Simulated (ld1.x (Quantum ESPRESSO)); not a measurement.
# A TM potential for Ag, from input to tests

Aim: build the potential from the settings below, then test how well it stands in for the atom: other configurations, scattering, ghost states and the plane-wave cutoff that it needs.

Method: ld1.x (Quantum ESPRESSO) 7.5, PBE, scalar-relativistic.

## (1) Starting point

Typed settings, in words:

```
element                 : silver (Ag, Z = 47)
type                    : norm-conserving Troullier–Martins (Kleinman–Bylander form)
frozen core             : [Kr]
valence charge          : 11
reference configuration : 4d8 5s0 5p0 (charge +3)
partial waves           : 5s (bound, empty): rc 1.80 bohr; 5p (bound, empty): rc 2.20 bohr; 4d (bound): rc 1.25 bohr; 4f channel at 0.35 Ry: rc 2.30 bohr
local potential         : all-electron potential smoothed inside 1.50 bohr (lloc = -2)
core correction         : Bessel-smoothed model core, default radius (core density twice the valence density)
```

An earlier all-electron run gives the scale for the radii.

All-electron outer shells of the reference configuration (PBE, scalar-relativistic, ld1.x):

```csv
shell,level (eV),outermost node (bohr),outermost maximum (bohr)
4p,-96.84,0.44,0.87
4d,-43.74,0.43,1.01
5s,-31.44,1.08,2.09
5p,-23.71,1.20,2.43
4f,-9.51,–,3.62
```

## (2) Generating the potential

File Ag.in:

```
 &input
   title='Ag', zed=47., rel=1, dft='PBE', iswitch=3,
   config='[Kr] 4d8 4f-2 5s0 5p0',
   nld=4, rlderiv=2.50, eminld=-5.0, emaxld=5.0, deld=0.02
 /
 &inputp
   pseudotype=2, tm=.true., lloc=-2, rcloc=1.50,
   nlcc=.true., new_core_ps=.true.,
   file_pseudopw='Ag.UPF', file_wfcaegen='ae.wfc', file_wfcncgen='nc.wfc', file_beta='beta', file_chi='chi'
 /
4
5S  1  0   0.00   0.00  1.80  1.80  0.0
5P  2  1   0.00   0.00  2.20  2.20  0.0
4D  3  2   8.00   0.00  1.25  1.25  0.0
4F  4  3  -2.00   0.35  2.30  2.30  0.0
 &test
   configts(1)='4d8 5s0 5p0'
 /
```

On the command line:

```
ld1.x < Ag.in > Ag.out
```

The output, Ag.out (without the banner and most projector matrices):

```text
     Program LD1 v.7.5
     --------------------------- All-electron run ----------------------------

     Ag
     scalar relativistic calculation

     atomic number is 47.00
     dft =PBE   lsd =0 sic =0 latt =0  beta=0.20 tr2=1.0E-14
     Exchange-correlation= PBE
                           (   1   4   3   4   0   0   0)
     mesh =1237 r(mesh) =  99.46963 a.u. xmin = -7.00 dx = 0.01250
     1 Ry =  13.60569312 eV, c = 137.03599908

     n l     nl                  e(Ry)          e(Ha)          e(eV)
     1 0     1S 1( 2.00)     -1864.6600      -932.3300    -25369.9918
     2 0     2S 1( 2.00)      -277.0336      -138.5168     -3769.2344
     2 1     2P 1( 6.00)      -248.7863      -124.3932     -3384.9103
     3 0     3S 1( 2.00)       -53.1568       -26.5784      -723.2347
     3 1     3P 1( 6.00)       -43.8795       -21.9397      -597.0106
     4 0     4S 1( 2.00)        -9.8271        -4.9136      -133.7050
     4 1     4P 1( 6.00)        -7.1174        -3.5587       -96.8365
     3 2     3D 1(10.00)       -29.2544       -14.6272      -398.0267
     4 2     4D 1( 8.00)        -3.2149        -1.6075       -43.7412
     5 0     5S 1( 0.00)        -2.3105        -1.1552       -31.4357
     5 1     5P 1( 0.00)        -1.7429        -0.8715       -23.7136

     final scf error:  4.1E-15 reached in  27 iterations

     Etot =  -10627.219911 Ry,   -5313.609956 Ha, -144590.692866 eV

     Ekin =   11041.000807 Ry,    5520.500403 Ha,  150220.468750 eV
     Encl =  -25563.418715 Ry,  -12781.709358 Ha, -347808.030212 eV
     Eh   =    4190.895115 Ry,    2095.447558 Ha,   57020.032851 eV
     Exc  =    -295.697119 Ry,    -147.848559 Ha,   -4023.164255 eV

     normalization and overlap integrals

     s(1S/1S) =  1.000000  <r> =   0.0311  <r2> =    0.0013  r(max) =   0.0202
     s(2S/2S) =  1.000000  <r> =   0.1349  <r2> =    0.0215  r(max) =   0.1136
     s(2P/2P) =  1.000000  <r> =   0.1177  <r2> =    0.0169  r(max) =   0.0907
     s(3S/3S) =  1.000000  <r> =   0.3685  <r2> =    0.1553  r(max) =   0.3328
     s(3P/3P) =  1.000000  <r> =   0.3675  <r2> =    0.1569  r(max) =   0.3246
     s(4S/4S) =  1.000000  <r> =   0.9057  <r2> =    0.9283  r(max) =   0.8186
     s(4P/4P) =  1.000000  <r> =   0.9865  <r2> =    1.1120  r(max) =   0.8714
     s(3D/3D) =  1.000000  <r> =   0.3457  <r2> =    0.1424  r(max) =   0.2725
     s(4D/4D) =  1.000000  <r> =   1.2487  <r2> =    1.8426  r(max) =   1.0124
     s(5S/5S) =  1.000000  <r> =   2.3324  <r2> =    6.0901  r(max) =   2.0904
     s(5P/5P) =  1.000000  <r> =   2.7213  <r2> =    8.2993  r(max) =   2.4287

     ------------------------ End of All-electron run ------------------------

     --------------------- Generating NC pseudopotential ---------------------

      Generating local potential from pseudized AE potential:
      Matching radius rcloc =   1.5000
      Enforcing V''(0)=0 (lloc=-2)

      Local pseudo, rcloc= 1.492 Estimated cut-off energy=    14.22 Ry

      Computing core charge for nlcc:

       r > 0.81 : true rho core
      Core charge pseudized with two Bessel functions
      Integrated core pseudo-charge :  11.62

      Wfc   5S  rcut= 1.822  Using Troullier-Martins method

      Wfc   5P  rcut= 2.225  Using Troullier-Martins method

      Wfc   4D  rcut= 1.252  Using Troullier-Martins method

      Wfc   4F  rcut= 2.282  Using Troullier-Martins method

     ------------------- End of pseudopotential generation -------------------

     [... the all-electron block is printed once more ...]


     Computing logarithmic derivative in   2.50583
     Computing logarithmic derivative in   2.50583
     Computing the partial wave expansion
     R is outside the sphere for l=    0 j= 0.00
     R is outside the sphere for l=    1 j= 0.00
     R is outside the sphere for l=    2 j= 0.00
     R is outside the sphere for l=    3 j= 0.00

     ---------------------- Testing the pseudopotential ----------------------

     Ag
     scalar relativistic calculation

     atomic number is 47.00   valence charge is 11.00
     dft =PBE   lsd =0 sic =0 latt =0  beta=0.20 tr2=1.0E-14
     mesh =1237 r(mesh) =  99.46963 xmin = -7.00 dx = 0.01250

     n l     nl             e AE (Ry)        e PS (Ry)    De AE-PS (Ry)
     3 2     4D   1( 8.00)       -3.21492       -3.21492        0.00001
     1 0     5S   1( 0.00)       -2.31048       -2.31048        0.00000
     2 1     5P   1( 0.00)       -1.74292       -1.74292       -0.00000

     eps = 4.2E-15  iter =  4

     Etot =  -10627.219911 Ry,   -5313.609956 Ha, -144590.692866 eV
     Etotps =   -92.180477 Ry,     -46.090238 Ha,   -1254.179279 eV

     Ekin =      62.125306 Ry,      31.062653 Ha,     845.257850 eV
     Encl =    -143.399411 Ry,     -71.699706 Ha,   -1951.048382 eV
     Ehrt =      46.067441 Ry,      23.033720 Ha,     626.779462 eV
     Ecxc =     -35.900171 Ry,     -17.950085 Ha,    -488.446706 eV
     (Ecc =     -21.670220 Ry,     -10.835110 Ha,    -294.838359 eV)
     Epseu=     -21.073642 Ry,     -10.536821 Ha,    -286.721503 eV

     ---------------------- End of pseudopotential test ----------------------
```

Wall time 2.1 s (1 thread of Neoverse-V2, shared host). (Generation and the later configuration tests together.)

Partial waves on a coarse radial grid (AE all-electron, PS pseudo):

| r (bohr) | 4d AE | 4d PS | 5p AE | 5p PS |
| --- | --- | --- | --- | --- |
| 0.115 | -0.2914 | 0.0085 | -0.0673 | 0.0029 |
| 0.230 | -0.4900 | 0.0632 | 0.1985 | 0.0117 |
| 0.345 | -0.2743 | 0.1880 | 0.1503 | 0.0260 |
| 0.460 | 0.1014 | 0.3726 | -0.0563 | 0.0456 |
| 0.575 | 0.4533 | 0.5785 | -0.2395 | 0.0700 |
| 0.690 | 0.7134 | 0.7606 | -0.3339 | 0.0987 |
| 0.805 | 0.8735 | 0.8879 | -0.3387 | 0.1313 |
| 0.920 | 0.9494 | 0.9529 | -0.2767 | 0.1675 |
| 1.035 | 0.9640 | 0.9645 | -0.1736 | 0.2072 |
| 1.150 | 0.9377 | 0.9378 | -0.0508 | 0.2503 |
| 1.265 | 0.8865 | 0.8865 | 0.0768 | 0.2970 |
| 1.380 | 0.8215 | 0.8215 | 0.1995 | 0.3474 |
| 1.495 | 0.7503 | 0.7503 | 0.3116 | 0.4012 |
| 1.610 | 0.6777 | 0.6777 | 0.4099 | 0.4574 |
| 1.725 | 0.6070 | 0.6070 | 0.4930 | 0.5139 |
| 1.840 | 0.5399 | 0.5399 | 0.5609 | 0.5679 |
| 1.955 | 0.4776 | 0.4776 | 0.6141 | 0.6156 |
| 2.070 | 0.4204 | 0.4204 | 0.6537 | 0.6538 |
| 2.185 | 0.3687 | 0.3687 | 0.6809 | 0.6809 |
| 2.300 | 0.3222 | 0.3222 | 0.6970 | 0.6970 |
| 2.415 | 0.2808 | 0.2808 | 0.7034 | 0.7034 |
| 2.530 | 0.2440 | 0.2440 | 0.7015 | 0.7015 |
| 2.645 | 0.2115 | 0.2115 | 0.6925 | 0.6925 |
| 2.760 | 0.1829 | 0.1829 | 0.6774 | 0.6774 |
| 2.875 | 0.1578 | 0.1578 | 0.6575 | 0.6575 |
| 2.990 | 0.1359 | 0.1359 | 0.6337 | 0.6337 |

(Continued in part 2 of 2.)
